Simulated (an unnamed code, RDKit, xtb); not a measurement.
# C3H11BO2Si: which of the isomers drawn lies lowest?

Which of a sample of isomers of C3H11BO2Si is the most stable in the gas at 298.15 K, and what are its properties? The sample is small against all isomers, and the most stable one of this formula need not be in it.

Plan: many cheap relaxations first (GFN2-xTB), then density-functional screening, relaxation at B3LYP-D3(BJ)/def2-SVP, vibrations (at GFN2-xTB) and a final energy. The numbers are computed, not measured.

1 further run of the same task is left out (set aside as unsound or not needed).

**1. Drawing up candidates**

Isomers were taken from a list of plausible structures; this is a sample, not all of them. That gives 14 candidates.

```
label                   SMILES     spin
 c113  C[O+]1CC[B@@H-]1O[SiH3]  singlet
 c159           BCO[Si@H](C)OC  singlet
 c353             CCOBCO[SiH3]  singlet
 c437  CO[B@@H-]1[SiH2]C[O+]1C  singlet
 c492  CO[B@@H-]1C[SiH2][O+]1C  singlet
 c608           CC[Si@H](O)BOC  singlet
 c620           CCOB(O)C[SiH3]  singlet
 c636           COB(C[SiH3])OC  singlet
 c669  CO[B@@H-]1CC[O+]1[SiH3]  singlet
 c834           C[SiH2]B(O)CCO  singlet
 c890       CC(C)([SiH3])B(O)O  singlet
 c896           CCB(OC)O[SiH3]  singlet
 c903           BO[Si](C)(C)OC  singlet
 c966         CC(C)[SiH2]B(O)O  singlet
```

Candidates are built by distance geometry, with a force field where one applies, in up to four conformers (letters a to d).

**2. Cheap relaxation of all starts**

All 53 starts are relaxed the same way. One of them, c353c (taken from a list of plausible isomers, embedded by distance geometry and UFF), in full:

start.xyz reads:

```xyz
18
c353c
C      0.633605    -2.025933    -3.734521
C      0.387893    -1.481633    -2.266656
C      1.873397    -0.818645     0.679739
B      0.800127    -1.773532    -0.003298
O      1.082722    -2.294075    -1.397888
O      2.050798     0.348212    -0.088864
Si     0.934112     1.663727     0.414513
H      1.712624    -2.015433    -3.947218
H      0.255297    -3.048245    -3.762604
H      0.069413    -1.380773    -4.443009
H     -0.717064    -1.451792    -2.121382
H      0.747033    -0.422520    -2.272565
H     -0.144941    -2.145287     0.548000
H      2.820460    -1.354825     0.697252
H      1.539021    -0.580735     1.766533
H      1.151051     1.986568     1.851778
H      1.126234     2.789045    -0.434544
H     -0.454247     1.088098     0.278325
```

Started as:

```
$ xtb start.xyz --gfn 2 --opt
```

Log, shortened:

```text
* xtb version 6.7.1
[...]
          :  # basis functions                  45          :
[...]
          :  # electrons                        42          :
[...]
          :  Hamiltonian                  GFN2-xTB          :
[...]
          :  net charge                          0          :
          :  unpaired electrons                  0          :
[...]
   *** convergence criteria satisfied after 13 iterations ***
[...]
   *** GEOMETRY OPTIMIZATION CONVERGED AFTER 79 ITERATIONS ***
[...]
   *** convergence criteria satisfied after 3 iterations ***
[...]
         ::                     SUMMARY                     ::
         :::::::::::::::::::::::::::::::::::::::::::::::::::::
         :: total energy             -23.222259369884 Eh    ::
         :: gradient norm              0.000857307320 Eh/a0 ::
         :: HOMO-LUMO gap              5.002876066413 eV    ::
         ::.................................................::
         :: SCC energy               -23.449643435969 Eh    ::
         :: -> isotropic ES            0.066095138464 Eh    ::
         :: -> anisotropic ES          0.006684785004 Eh    ::
         :: -> anisotropic XC          0.001836786263 Eh    ::
         :: -> dispersion             -0.011842156237 Eh    ::
         :: repulsion energy           0.227384066085 Eh    ::
         :: add. restraining           0.000000000000 Eh    ::
         :: total charge              -0.000000000000 e     ::
         :::::::::::::::::::::::::::::::::::::::::::::::::::::
[...]
        21        2.0000           -0.3850995             -10.4791 (HOMO)
        22                         -0.2012471              -5.4762 (LUMO)
[...]
          | TOTAL ENERGY              -23.222259369884 Eh   |
          | GRADIENT NORM               0.000857307320 Eh/α |
          | HOMO-LUMO GAP               5.002876066413 eV   |
           -------------------------------------------------
[...]
```

**3. Distinct minima at GFN2-xTB**

53 of the 53 relaxations converged; 4 ended on a minimum already found. 49 distinct structures remain, the lowest 22 here:

```
label  start        SMILES after     spin  energy (kcal/mol)           note
c896c  drawn      CCB(OC)O[SiH3]  singlet                0.0               
c896b  drawn      CCB(OC)O[SiH3]  singlet                2.2               
c896a  drawn      CCB(OC)O[SiH3]  singlet                2.3               
c903c  drawn      BO[Si](C)(C)OC  singlet               11.9               
c903b  drawn      BO[Si](C)(C)OC  singlet               12.1               
c903d  drawn      BO[Si](C)(C)OC  singlet               12.7               
c353c  drawn        CCOBCO[SiH3]  singlet               30.5               
c353b  drawn        CCOBCO[SiH3]  singlet               30.5               
c113a  drawn        COCCBO[SiH3]  singlet               31.0  bonds changed
c113d  drawn        COCCBO[SiH3]  singlet               31.6  bonds changed
c113b  drawn        COCCBO[SiH3]  singlet               32.2  bonds changed
c113c  drawn        COCCBO[SiH3]  singlet               32.3  bonds changed
c353d  drawn        CCOBCO[SiH3]  singlet               33.3               
c669c  drawn        COBCCO[SiH3]  singlet               33.4  bonds changed
c669d  drawn        COBCCO[SiH3]  singlet               33.4  bonds changed
c669b  drawn        COBCCO[SiH3]  singlet               33.7  bonds changed
c353a  drawn        CCOBCO[SiH3]  singlet               34.0               
c620a  drawn      CCOB(O)C[SiH3]  singlet               38.3               
c620b  drawn      CCOB(O)C[SiH3]  singlet               39.5               
c620c  drawn      CCOB(O)C[SiH3]  singlet               39.7               
c890a  drawn  CC(C)([SiH3])B(O)O  singlet               40.2               
c890b  drawn  CC(C)([SiH3])B(O)O  singlet               40.8
```

**4. Screening with a density functional**

A choice of the minima (the low ones first, few conformers of a pattern, up to a cap) and the lowest that fell apart get a single point at r2SCAN-D4/def2-SVP on the tight-binding geometry, and one at HF/STO-3G for comparison. The lowest singlets are also tried as triplets at the same geometry (label ending in t). Within 30 kcal/mol but not screened, among others: c896a, c903d. The first, c896c:

input.yaml reads:

```yaml
crystal:
  periodic: [false, false, false]
  atoms:
    - {symbol: C, position_ang: [-0.210957, -0.944235, -3.898460]}
    - {symbol: C, position_ang: [-0.395996, -1.326022, -2.430643]}
    - {symbol: C, position_ang: [1.365765, 1.837680, -1.047351]}
    - {symbol: B, position_ang: [0.153015, -0.244740, -1.383403]}
    - {symbol: O, position_ang: [0.826367, 0.818169, -1.858010]}
    - {symbol: O, position_ang: [-0.052806, -0.400868, -0.060096]}
    - {symbol: Si, position_ang: [-0.636604, -1.194371, 1.208152]}
    - {symbol: H, position_ang: [0.842698, -0.794238, -4.116848]}
    - {symbol: H, position_ang: [-0.733212, -0.016181, -4.114782]}
    - {symbol: H, position_ang: [-0.597351, -1.722799, -4.554037]}
    - {symbol: H, position_ang: [-1.456338, -1.505205, -2.236031]}
    - {symbol: H, position_ang: [0.105222, -2.279643, -2.244526]}
    - {symbol: H, position_ang: [2.455818, 1.796089, -1.108470]}
    - {symbol: H, position_ang: [1.056422, 1.725780, -0.006259]}
    - {symbol: H, position_ang: [1.021125, 2.799495, -1.433020]}
    - {symbol: H, position_ang: [-1.318234, -2.430866, 0.817316]}
    - {symbol: H, position_ang: [0.531975, -1.479335, 2.041261]}
    - {symbol: H, position_ang: [-1.569034, -0.260693, 1.840854]}
basis:
  gaussian:
    orbitals: def2-SVP
hamiltonian:
  xc: {name: r2SCAN}
  dispersion: d4
scf:
  lower_state_search: "off"
```

Started as:

```
$ dft run input.yaml --threads 4 --pin off --max-ram 7830MiB --events-out events.jsonl --progress --plain --runs-dir runs
```

Log, shortened:

```text
Warning: RAYON_NUM_THREADS=4 ignored (pool sized by the plan → 4); use --threads N
Functional definition: r2SCAN
  name "r2SCAN"
[...]
1748 factors; their error is unknown
[...]
mean field -15928.08019204 eV, -585.3461506171 hartree, gradient 1.9e-6 eV, S^2 0.000000; 0 other end points of the search recorded, 0 dependent functions left out
reference -15928.08020574 eV, -585.3461511205 hartree; 32, 32 occupied and 125, 125 virtual orbitals, 1748 factors
Total energy: -15928.18502685 eV, -585.3500032251 hartree
Checks for a lower state left out: stability, starts, cluster_reference, orbital_swaps, neighbouring_geometries, increment
```

Wall time 2.6 s (4 threads of Arm Neoverse V1, shared host); peak memory 0.21 GiB.

Relative energies in kcal/mol, each column from its lowest structure that stays in one piece:

```
 label          SMILES     spin  GFN2-xTB  HF/STO-3G  r2SCAN-D4/def2-SVP
 c896c  CCB(OC)O[SiH3]  singlet       0.0        0.2                 0.0
 c903b  BO[Si](C)(C)OC  singlet      12.1        8.0                 1.3
 c896b  CCB(OC)O[SiH3]  singlet       2.2        0.0                 1.8
 c903c  BO[Si](C)(C)OC  singlet      11.9        9.4                 3.7
c903bt  BO[Si](C)(C)OC  triplet         –          –               115.9
c896ct  CCB(OC)O[SiH3]  triplet         –          –               161.5
```

(Continued in part 2 of 3.)
